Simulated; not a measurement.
# CH5InO2 (SMILES [CH3][In]([OH])[OH]): CAM-B3LYP/def2-SVP (core potential)

What is the vertical ionisation energy of CH5InO2 at CAM-B3LYP/def2-SVP (core potential)? 

Program for the calculation: unnamed code.

57 further runs of the same task are left out: 1 that didn't finish, 56 set aside as unsound or not needed. Runs told in other sessions of the task aren't counted.

### Step 1. The structure to begin with

CH5InO2: 9 atoms, total charge 0, spin state singlet. As SMILES, `[CH3][In]([OH])[OH]`. The coordinates come from a PBE0-D4/def2-TZVP relaxation. This is one conformer, not always the lowest.

Bond lengths: C1–In2 2.127 Å, In2–O3 1.981 Å, In2–O4 1.993 Å, C1–H5 1.090 Å, C1–H6 1.090 Å, C1–H7 1.089 Å, O3–H8 0.961 Å, O4–H9 0.959 Å. Some angles: C1–In2–O3 124.7°, C1–In2–O4 129.1°, O3–In2–O4 106.2°, In2–C1–H5 109.8°, In2–C1–H6 109.5°, In2–C1–H7 109.4°, In2–O3–H8 111.0°, In2–O4–H9 114.4°, H5–C1–H6 109.0°, H5–C1–H7 109.7°.

### Step 2. The energy at CAM-B3LYP/def2-SVP (core potential)

input.yaml

```yaml
crystal:
  periodic: [false, false, false]
  atoms:
    - {symbol: C, position_ang: [-0.086600, 0.920200, -1.366200]}
    - {symbol: In, position_ang: [0.122900, -0.336100, 0.337800]}
    - {symbol: O, position_ang: [1.440800, -1.806000, 0.500900]}
    - {symbol: O, position_ang: [-0.898600, -0.312900, 2.048600]}
    - {symbol: H, position_ang: [-1.126400, 0.929200, -1.692800]}
    - {symbol: H, position_ang: [0.212100, 1.936300, -1.107700]}
    - {symbol: H, position_ang: [0.547500, 0.548900, -2.169800]}
    - {symbol: H, position_ang: [1.365500, -2.243400, 1.353100]}
    - {symbol: H, position_ang: [-1.577100, 0.363700, 2.096100]}
basis:
  gaussian:
    orbitals: def2-SVP
hamiltonian:
  xc: {name: CAM-B3LYP}
accuracy: high
output: {orbitals: {seedname: orbitals}}
```

The run is started by

```sh
$ dft run input.yaml --threads 1 --pin off --max-ram 3480MiB --events-out events.jsonl --progress --plain --runs-dir runs
```

The program printed:

```text
Warning: RAYON_NUM_THREADS=1 ignored (pool sized by the plan → 1); use --threads N
Functional definition: CAM-B3LYP
  name "CAM-B3LYP"
  parameter alpha = 0.19
  parameter beta = 0.46
  parameter omega = 0.33/bohr
  parameter ac = 0.81
  exchange = (1 - alpha - beta)*b88_x + beta*b88_x_sr(omega) + alpha*exact_x + beta*exact_x_lr(omega)
  correlation = (1 - ac)*vwn5_c + ac*lyp_c
2222 factors; integrals over basis functions are off by at most 2.0e-8 eV
459 factors; integrals over basis functions are off by at most 1.5e-9 eV
mean field evaluation 1: about -10368.3190 eV, gradient 7.8e1 eV
mean field evaluation 2: about -10354.7531 eV, gradient 1.2e2 eV
mean field evaluation 4: about -10379.9784 eV, gradient 4.0e0 eV
mean field evaluation 8: about -10380.1362 eV, gradient 1.5e-1 eV
mean field evaluation 16: about -10380.1362 eV, gradient 4.3e-5 eV
mean field -10380.13622898 eV, -381.4629705059 hartree, gradient 4.8e-8 eV, S^2 0.000000; 0 other end points of the search recorded, 0 dependent functions left out
reference -10380.13625049 eV, -381.4629712966 hartree; 24, 24 occupied and 69, 69 virtual orbitals, 2222 factors
Total energy: -10380.13625049 eV, -381.4629712966 hartree
```

It took 8.4 s on 1 thread of Arm Neoverse V2, shared host; peak memory 0.38 GiB.

### Step 3. The doublet cation

run.yaml

```yaml
crystal:
  periodic: [false, false, false]
  atoms:
    - {symbol: C, position_ang: [-0.086600, 0.920200, -1.366200]}
    - {symbol: In, position_ang: [0.122900, -0.336100, 0.337800]}
    - {symbol: O, position_ang: [1.440800, -1.806000, 0.500900]}
    - {symbol: O, position_ang: [-0.898600, -0.312900, 2.048600]}
    - {symbol: H, position_ang: [-1.126400, 0.929200, -1.692800]}
    - {symbol: H, position_ang: [0.212100, 1.936300, -1.107700]}
    - {symbol: H, position_ang: [0.547500, 0.548900, -2.169800]}
    - {symbol: H, position_ang: [1.365500, -2.243400, 1.353100]}
    - {symbol: H, position_ang: [-1.577100, 0.363700, 2.096100]}
basis:
  gaussian:
    orbitals: def2-SVP
total_charge: 1
magnetization:
  spin_polarized: true
  initial_magnetization: 1
hamiltonian:
  xc: {name: CAM-B3LYP}
accuracy: high
output: {orbitals: {seedname: orbitals}}
```

The run is started by

```sh
$ dft run run.yaml --threads 1 --pin off --max-ram 3480MiB --events-out events.jsonl --progress --plain --runs-dir runs
```

The program printed (excerpt; [...] marks lines left out):

```text
Warning: RAYON_NUM_THREADS=1 ignored (pool sized by the plan → 1); use --threads N
[... 2 set-up lines as earlier in the session ...]
[...]
2221 factors; integrals over basis functions are off by at most 2.0e-8 eV
458 factors; integrals over basis functions are off by at most 2.7e-9 eV
[...]
mean field -10369.91753367 eV, -381.0874403799 hartree, gradient 3.5e-8 eV, S^2 0.776941; 6 other end points of the search recorded, 0 dependent functions left out
reference -10369.91755467 eV, -381.0874411517 hartree; 24, 23 occupied and 69, 70 virtual orbitals, 2221 factors
Total energy: -10369.91755467 eV, -381.0874411517 hartree
```

Run time: 38 s. Hardware: 1 thread of Arm Neoverse V2, shared host; peak memory 0.55 GiB.

### Step 4. Results

Level: CAM-B3LYP/def2-SVP (core potential).

```
                                          quantity          value
                     singlet CH5InO2: total energy  -381.46297 Eh
                      singlet CH5InO2: HOMO energy       -9.14 eV
                      singlet CH5InO2: LUMO energy        0.31 eV
                    singlet CH5InO2: HOMO–LUMO gap        9.45 eV
                      doublet cation: total energy  -381.08744 Eh
doublet cation: HOMO energy (highest over α and β)      -14.88 eV
 doublet cation: LUMO energy (lowest over α and β)      -11.34 eV
                              doublet cation: ⟨S²⟩          0.777
vertical ionisation energy (to the doublet cation)      10.219 eV
```

The vertical ionisation energy comes to 10.22 eV (236 kcal/mol). −ε(HOMO) before ionisation, 9.14 eV, is 1.08 eV below this ionisation energy.
